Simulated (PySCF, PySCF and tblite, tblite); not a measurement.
# C₅H₁₂GeS: telling isomers apart by computed NMR, part 4 of 4

PySCF and tblite. Atoms count from 0. Earlier steps stand in the parts before.

### 15 Single-point energy, isomer B, conformer 1: BHandHLYP/def2-SVP in cyclohexane

What the job is given:

```
{"job": {"xc": "BHandHLYP", "basis": "def2-SVP", "solvent": "cyclohexane", "kind": "sp"}, "charge": 0, "multiplicity": 1}
Ge     2.112790    -0.012443    -0.747079
C      0.771585    -0.409216     0.660864
C     -0.436272    -1.207142     0.158521
C     -1.283527    -0.434215    -0.849909
C     -1.837243     0.858113    -0.263894
S     -0.523552     1.987166     0.259368
C      0.328323     0.859416     1.382503
H      2.563243    -1.282403    -1.390914
H      3.310446     0.623652    -0.123499
H      1.665886     0.892690    -1.843171
H      1.286935    -1.046640     1.402489
H     -0.085361    -2.134520    -0.315830
H     -1.061862    -1.493046     1.011188
H     -2.118379    -1.065194    -1.172986
H     -0.677275    -0.195167    -1.735020
H     -2.490806     0.639120     0.585680
H     -2.415966     1.396831    -1.016233
H     -0.315727     0.620689     2.232258
H      1.196957     1.411560     1.758203
```

Log:

```text
coarse grid: 69296 points
cycle   1  E = -2672.2245783846  dE =  2.721e-01  |g| = 3.607e-01  |ddm| = 4.337e+00
cycle   2  E = -2672.2476811166  dE = -2.310e-02  |g| = 2.573e-01  |ddm| = 6.623e-01
cycle   3  E = -2672.2566511960  dE = -8.970e-03  |g| = 4.292e-02  |ddm| = 2.388e-01
cycle   4  E = -2672.2569734026  dE = -3.222e-04  |g| = 1.135e-02  |ddm| = 5.983e-02
cycle   5  E = -2672.2570082838  dE = -3.488e-05  |g| = 3.573e-03  |ddm| = 2.218e-02
cycle   6  E = -2672.2570115694  dE = -3.286e-06  |g| = 6.258e-04  |ddm| = 4.503e-03
final grid: 145288 points
cycle   7  E = -2672.2570082056  dE = -1.047e-07  |g| = 5.669e-04  |ddm| = 2.934e-03
cycle   8  E = -2672.2570082015  dE =  4.181e-09  |g| = 5.829e-04  |ddm| = 1.276e-03
cycle   9  E = -2672.2570082897  dE = -8.820e-08  |g| = 3.866e-05  |ddm| = 6.526e-04
cycle  10  E = -2672.2570082901  dE = -4.238e-10  |g| = 1.054e-05  |ddm| = 8.079e-05
converged SCF energy = -2672.2570082901
```

Run time: 11 s. Hardware: 1 thread of AMD EPYC 7B13, shared host; peak memory 0.93 GiB.

In short: HOMO -7.31 eV, LUMO 2.18 eV; dipole 2.24 D.

### 16 Shieldings, isomer B, conformer 2: LC-wPBE/pcSseg-1 in cyclohexane

What the job is given:

```
{"job": {"xc": "LC-wPBE", "basis": "pcSseg-1", "solvent": "cyclohexane", "kind": "nmr", "pop": false}, "charge": 0, "multiplicity": 1}
Ge     2.467640     0.745035     0.399132
C      0.770044     0.045582    -0.336571
C     -0.393528     0.967944     0.051587
C     -1.725934     0.519609    -0.550890
C     -2.127185    -0.867481    -0.061442
S     -0.936931    -2.124716    -0.595842
C      0.543079    -1.386477     0.141239
H      2.744861     2.139101    -0.062074
H      3.636472    -0.102216     0.014616
H      2.442628     0.785401     1.893178
H      0.840906     0.028175    -1.436036
H     -0.488595     1.011929     1.145798
H     -0.177838     1.989157    -0.295265
H     -1.645987     0.506701    -1.642416
H     -2.501544     1.241449    -0.272425
H     -3.085712    -1.158657    -0.494484
H     -2.221942    -0.874126     1.028698
H      1.373751    -2.030585    -0.169890
H      0.476012    -1.426574     1.235624
```

Log:

```text
coarse grid: 69296 points
cycle   1  E = -2672.1169329992  dE =  4.034e-01  |g| = 9.277e-01  |ddm| = 3.946e+00
cycle   2  E = -2672.1468464820  dE = -2.991e-02  |g| = 7.855e-01  |ddm| = 8.551e-01
cycle   3  E = -2672.1897435295  dE = -4.290e-02  |g| = 7.153e-02  |ddm| = 3.919e-01
cycle   4  E = -2672.1904910310  dE = -7.475e-04  |g| = 1.415e-02  |ddm| = 8.329e-02
cycle   5  E = -2672.1905562106  dE = -6.518e-05  |g| = 7.787e-03  |ddm| = 3.014e-02
cycle   6  E = -2672.1905717901  dE = -1.558e-05  |g| = 1.114e-03  |ddm| = 1.196e-02
cycle   7  E = -2672.1905724075  dE = -6.174e-07  |g| = 5.311e-04  |ddm| = 3.523e-03
final grid: 145288 points
cycle   8  E = -2672.1906188503  dE = -1.586e-07  |g| = 2.456e-04  |ddm| = 1.722e-03
cycle   9  E = -2672.1906188675  dE = -1.725e-08  |g| = 1.694e-04  |ddm| = 5.116e-04
cycle  10  E = -2672.1906188727  dE = -5.228e-09  |g| = 4.229e-05  |ddm| = 1.543e-04
cycle  11  E = -2672.1906188736  dE = -8.909e-10  |g| = 1.910e-05  |ddm| = 1.196e-04
converged SCF energy = -2672.1906188736

GIAO shielding tensors (ppm)
atom      isotropic    diamagn.    paramagn.     s11        s22        s33       span
  0 Ge    1554.772    2753.845   -1199.073   1468.584   1487.634   1708.098    239.513
  1 C      166.302     249.425     -83.123    155.039    167.781    176.086     21.047
  2 C      159.615     247.063     -87.448    151.119    161.263    166.465     15.346
  3 C      160.105     245.369     -85.264    150.110    158.788    171.415     21.305
  4 C      159.968     248.165     -88.197    155.605    159.534    164.766      9.162
  5 S      528.962    1054.755    -525.793    390.097    529.238    667.552    277.454
  6 C      157.499     247.497     -89.998    148.321    154.972    169.205     20.884
  7 H       28.500      28.970      -0.470     21.522     23.367     40.609     19.087
  8 H       28.477      28.912      -0.435     21.462     23.343     40.626     19.164
  9 H       28.611      29.104      -0.494     21.814     24.207     39.812     17.998
 10 H       30.230      31.874      -1.644     25.963     30.077     34.648      8.685
 11 H       30.472      32.025      -1.553     25.650     30.748     35.019      9.369
 12 H       29.836      31.664      -1.828     23.178     30.302     36.027     12.849
 13 H       30.139      29.965       0.174     26.702     27.931     35.786      9.084
 14 H       29.852      29.319       0.533     24.472     27.624     37.458     12.986
 15 H       29.375      28.543       0.832     23.640     26.675     37.809     14.169
 16 H       29.268      29.573      -0.306     24.792     27.273     35.738     10.946
 17 H       29.296      30.332      -1.036     22.237     29.680     35.972     13.735
 18 H       29.228      30.590      -1.362     22.899     30.442     34.341     11.442
```

Run time: 38 s. Hardware: 1 thread of AMD EPYC 7B13, shared host; peak memory 1.2 GiB.

Key values: HOMO -9.04 eV, LUMO 3.20 eV; dipole 1.84 D.

### 17 Single-point energy, isomer B, conformer 2: BHandHLYP/def2-SVP in cyclohexane

The job, as its differences from that of step 16:

```diff
@@ -1,2 +1,2 @@
-{"job": {"xc": "LC-wPBE", "basis": "pcSseg-1", "solvent": "cyclohexane", "kind": "nmr", "pop": false}, "charge": 0, "multiplicity": 1}
+{"job": {"xc": "BHandHLYP", "basis": "def2-SVP", "solvent": "cyclohexane", "kind": "sp"}, "charge": 0, "multiplicity": 1}
 Ge     2.467640     0.745035     0.399132
```

Log:

```text
coarse grid: 69296 points
cycle   1  E = -2672.2272511619  dE =  2.357e-01  |g| = 3.625e-01  |ddm| = 4.323e+00
cycle   2  E = -2672.2500753050  dE = -2.282e-02  |g| = 2.643e-01  |ddm| = 6.882e-01
cycle   3  E = -2672.2599133184  dE = -9.838e-03  |g| = 4.310e-02  |ddm| = 2.557e-01
cycle   4  E = -2672.2602477817  dE = -3.345e-04  |g| = 1.062e-02  |ddm| = 5.963e-02
cycle   5  E = -2672.2602787212  dE = -3.094e-05  |g| = 3.518e-03  |ddm| = 2.229e-02
cycle   6  E = -2672.2602819410  dE = -3.220e-06  |g| = 6.352e-04  |ddm| = 4.567e-03
final grid: 145288 points
cycle   7  E = -2672.2602576464  dE = -7.755e-08  |g| = 5.860e-04  |ddm| = 2.065e-03
cycle   8  E = -2672.2602576388  dE =  7.622e-09  |g| = 6.110e-04  |ddm| = 1.296e-03
cycle   9  E = -2672.2602577372  dE = -9.842e-08  |g| = 3.711e-05  |ddm| = 6.845e-04
cycle  10  E = -2672.2602577376  dE = -3.556e-10  |g| = 9.928e-06  |ddm| = 7.352e-05
converged SCF energy = -2672.2602577376
```

It took 10 s on 1 thread of AMD EPYC 7B13, shared host; peak memory 0.92 GiB.

This run: HOMO -7.27 eV, LUMO 2.03 eV; dipole 1.56 D.

### 18 The ensemble, isomer B: properties at LC-wPBE/pcSseg-1 in cyclohexane

What the job is given:

```
{"job": {"study": "conf", "smiles": "[GeH3][C@@H]1CCCSC1", "search": {"seed": 2945, "n_embed": 60, "ff_keep": 14, "window": 2.5, "nmax": 4, "temps": [250, 298.15, 350], "t_ref": 298.15, "order": 0.0005}, "level": {"nmr": {"xc": "LC-wPBE", "basis": "pcSseg-1", "solvent": "cyclohexane"}, "sp": {"xc": "BHandHLYP", "basis": "def2-SVP", "solvent": "cyclohexane"}, "alter": {"geometry": "GFN1-xTB"}, "change": "LC-wPBE/pcSseg-1; solvent cyclohexane; energies BHandHLYP/def2-SVP; GFN1-xTB geometries"}, "kind": "conf"}, "charge": 0, "multiplicity": 1}
Ge     2.467640     0.745035     0.399132
C      0.770044     0.045582    -0.336571
C     -0.393528     0.967944     0.051587
C     -1.725934     0.519609    -0.550890
C     -2.127185    -0.867481    -0.061442
S     -0.936931    -2.124716    -0.595842
C      0.543079    -1.386477     0.141239
H      2.744861     2.139101    -0.062074
H      3.636472    -0.102216     0.014616
H      2.442628     0.785401     1.893178
H      0.840906     0.028175    -1.436036
H     -0.488595     1.011929     1.145798
H     -0.177838     1.989157    -0.295265
H     -1.645987     0.506701    -1.642416
H     -2.501544     1.241449    -0.272425
H     -3.085712    -1.158657    -0.494484
H     -2.221942    -0.874126     1.028698
H      1.373751    -2.030585    -0.169890
H      0.476012    -1.426574     1.235624
```

Log:

```text
conformer  sym    E(xTB)   E(DFT)   G(298.15 K)  weight  dipole/D
    1     C1      0.000    0.890    1.317   0.0977    2.240
    2     C1      0.780    0.000    0.000   0.9023    1.562

mean shielding (ppm) by class
class atoms           250 K   298.15 K      350 K
  0 Ge 0           1556.567   1557.091    1557.56
  1 C  1            166.244    166.227    166.212
  2 C  2            159.682    159.701    159.719
  3 C  3            160.453    160.555    160.646
  4 C  4            159.924     159.91    159.899
  5 S  5            531.621    532.397     533.09
  6 C  6            157.464    157.454    157.445
  7 H  7,8,9         28.507     28.501     28.495
  8 H  10            30.198     30.188      30.18
  9 H  11            30.422     30.407     30.394
 10 H  12            29.861     29.868     29.875
 11 H  13            30.132      30.13     30.128
 12 H  14            29.853     29.854     29.854
 13 H  15            29.368     29.366     29.364
 14 H  16            29.271     29.272     29.273
 15 H  17            29.275     29.268     29.263
 16 H  18            29.231     29.231     29.232
```

It took 99 s on 1 thread of AMD EPYC 7B13, shared host. This counts the runs that the step sums up.

Against the first level, at 298 K (shieldings, ppm; largest changes first):

```
atoms  PBE0/pcSseg-1  LC-wPBE/pcSseg-1 in cyclohexane  change
   S5            480                              532     +53
   C6          147.2                            157.5   +10.3
   C4          150.2                            159.9    +9.7
   C1          156.8                            166.2    +9.4
   C2          152.0                            159.7    +7.7
   C3          153.5                            160.6    +7.0
  Ge0           1552                             1557      +5
  H16          29.02                            29.27   +0.26
  H18          28.99                            29.23   +0.24
  H15          29.20                            29.37   +0.16
```

Weights: from PBE0/pcSseg-1 energies 1: 3 %, 2: 97 %; from BHandHLYP/def2-SVP in cyclohexane energies 1: 10 %, 2: 90 % (with a dispersion term where the level has one and the same thermal terms, so they don't follow from the SCF energies alone). Times: 63 s and 99 s.

### 19 Which isomer fits the signals?

What the job is given:

```
{"job": {"study": "set", "relation": "regioisomers", "members": [{"smiles": "[GeH3:1][C@@H:2]1[CH2:3][CH2:4][CH2:5][CH2:6][S:7]1"}, {"smiles": "[GeH3:1][C@@H:2]1[CH2:3][CH2:4][CH2:5][S:6][CH2:7]1"}, {"smiles": "[GeH3:1][CH:2]1[CH2:3][CH2:4][S:5][CH2:6][CH2:7]1"}], "charge": 0, "search": {"seed": 2945, "n_embed": 60, "ff_keep": 14, "window": 2.5, "nmax": 4, "temps": [250, 298.15, 350], "t_ref": 298.15, "order": 0.0005}, "level": {"nmr": {"xc": "PBE0", "basis": "pcSseg-1"}}, "dp4": {"C": [2.0, 10], "H": [0.2, 10]}, "second_levels": [{"nmr": {"xc": "LC-wPBE", "basis": "pcSseg-1", "solvent": "cyclohexane"}, "wide": true, "sp": {"xc": "BHandHLYP", "basis": "def2-SVP", "solvent": "cyclohexane"}, "alter": {"geometry": "GFN1-xTB"}, "change": "LC-wPBE/pcSseg-1; solvent cyclohexane; energies BHandHLYP/def2-SVP; GFN1-xTB geometries"}], "kind": "set"}, "charge": 0, "multiplicity": 1}
Ge     2.083880    -0.486525     0.939190
C      1.166224     0.329314    -0.626441
C      0.138310     1.397830    -0.298620
C     -1.038646     0.842326     0.494950
C     -1.827060    -0.184558    -0.313082
C     -0.981532    -1.401345    -0.646395
S      0.439809    -0.963445    -1.689543
H      1.326354    -1.600853     1.587658
H      2.336118     0.546937     1.995765
H      3.391089    -1.054135     0.499819
H      1.944567     0.764658    -1.260061
H     -0.227985     1.846694    -1.226837
H      0.633059     2.182427     0.284080
H     -0.660710     0.374252     1.412239
H     -1.699599     1.661981     0.784006
H     -2.700367    -0.511156     0.257870
H     -2.180295     0.274233    -1.239780
H     -0.606819    -1.877488     0.262430
H     -1.546201    -2.131897    -1.224710
```

Log:

```text
isomer  G rel   conformers  SMILES
A     0.000      2   [GeH3][C@@H]1CCCCS1
B     0.341      2   [GeH3][C@@H]1CCCSC1
C     0.724      2   [GeH3][CH]1CCSCC1

signals of isomer B at the second level: probabilities [0.00042, 0.52391, 0.47567]
```

The 3 candidates (regioisomers), with energies and dipoles from their ensembles above, at 298 K; shieldings at PBE0/pcSseg-1:

```
isomer               SMILES  conformers    ΔE    ΔG  μ rms (D)
     A  [GeH3][C@@H]1CCCCS1           2  0.00  0.00       1.90
     B  [GeH3][C@@H]1CCCSC1           2  0.32  0.34       1.59
     C    [GeH3][CH]1CCSCC1           2  0.78  0.72       1.37
```

Energies in kcal/mol.

The signals of isomer B, computed at a second level (LC-wPBE/pcSseg-1 in cyclohexane on GFN1-xTB geometries), stand in for a spectrum. The test takes 5 C values, 9 H values (hydrogens on carbon alone). Each candidate's shieldings are matched to them as sorted lists by a straight-line fit, or by a shift alone where signals are few or close (slope 1; a small slope inflates the errors), and the errors are weighed by Student-t tails (C: width 2.0 ppm, H: width 0.2 ppm).

```
candidate  C slope  C mean error  C largest  H slope  H mean error  H largest  P(C)  P(H)  P(all)
        A     0.62           1.7        2.6     0.92          0.13       0.40   3.8   0.4     0.0
        B     1.03           1.1        1.8     1.15          0.03       0.05  24.3  76.2    52.4
        C     1.02           0.7        1.2     1.08          0.06       0.14  71.9  23.4    47.6
```

Errors in ppm, probabilities in per cent.

### 20 Outcome

The summary covers parts 1 to 4.

| quantity | value |
| --- | --- |
| conformers, isomer A | 2; the first in weight is no. 2 (C1), 50 % at 298 K |
| root-mean-square dipole, isomer A | 1.90 D |
| averaged 13C shifts, isomer A (PBE0/pcSseg-1) | 36.3, 35.9, 33.2, 32.2, 30.7 ppm |
| averaged 1H shifts, isomer A (PBE0/pcSseg-1) | 3.60, 2.80, 2.55, 2.50, 2.03, 1.89, 1.84, 1.77, 1.63, 1.50 ppm |
| conformers, isomer B | 2; the first in weight is no. 2 (C1), 97 % at 298 K |
| root-mean-square dipole, isomer B | 1.59 D |
| averaged 13C shifts, isomer B (PBE0/pcSseg-1) | 39.8, 36.7, 34.9, 33.4, 30.1 ppm |
| averaged 1H shifts, isomer B (PBE0/pcSseg-1) | 3.36, 2.73, 2.70, 2.59, 2.51, 1.98, 1.96, 1.70, 1.64, 1.29 ppm |
| conformers, isomer C | 2; the first in weight is no. 1 (Cs), 85 % at 298 K |
| root-mean-square dipole, isomer C | 1.37 D |
| averaged 13C shifts, isomer C (PBE0/pcSseg-1) | 37.1, 35.6, 28.9 ppm |
| averaged 1H shifts, isomer C (PBE0/pcSseg-1) | 3.38, 2.61, 2.61, 2.06, 1.73, 1.26 ppm |
| lowest in free energy | A, B, within 0.5 kcal/mol of one another |
| signals of B (LC-wPBE/pcSseg-1 in cyclohexane on GFN1-xTB geometries) | best fit B, 52 % |

Conformer 2 leads for isomer A with 50 % at 298 K, and its share goes from 49 % at 250 K to 52 % at 350 K. It is not the lowest in DFT energy (no. 1 is): thermal terms favour it. Among conformers of isomer A over 5 %, H17 differs by 0.62 ppm, while the average moves by 0.02 ppm from 250 to 350 K. Spin-orbit coupling is left out, which matters at and beside the heavy atoms. At 298 K conformer 2 holds 97 % of the ensemble for isomer B (98 % at 250 K, 95 % at 350 K). xTB puts no. 1 lowest, DFT no. 2. At 298 K conformer 1 holds 85 % of the ensemble for isomer C (87 % at 250 K, 82 % at 350 K). xTB puts no. 2 lowest, DFT no. 1. Among conformers of isomer C over 5 %, H10 differs by 0.91 ppm, while the average moves by 0.05 ppm from 250 to 350 K. Going from PBE0/pcSseg-1 to LC-wPBE/pcSseg-1 in cyclohexane moves S5 of isomer B most, by 53 ppm of raw shielding (the geometries differ too); the energies behind both averages, dispersion terms included where typed, rank the same conformer first. The test names the right isomer, B, with 52 %, which is no clear verdict. Carbon and hydrogen point to different candidates. The stand-in spectrum is computed, so it shares conformers and some errors with the candidates; a measured one would test harder.
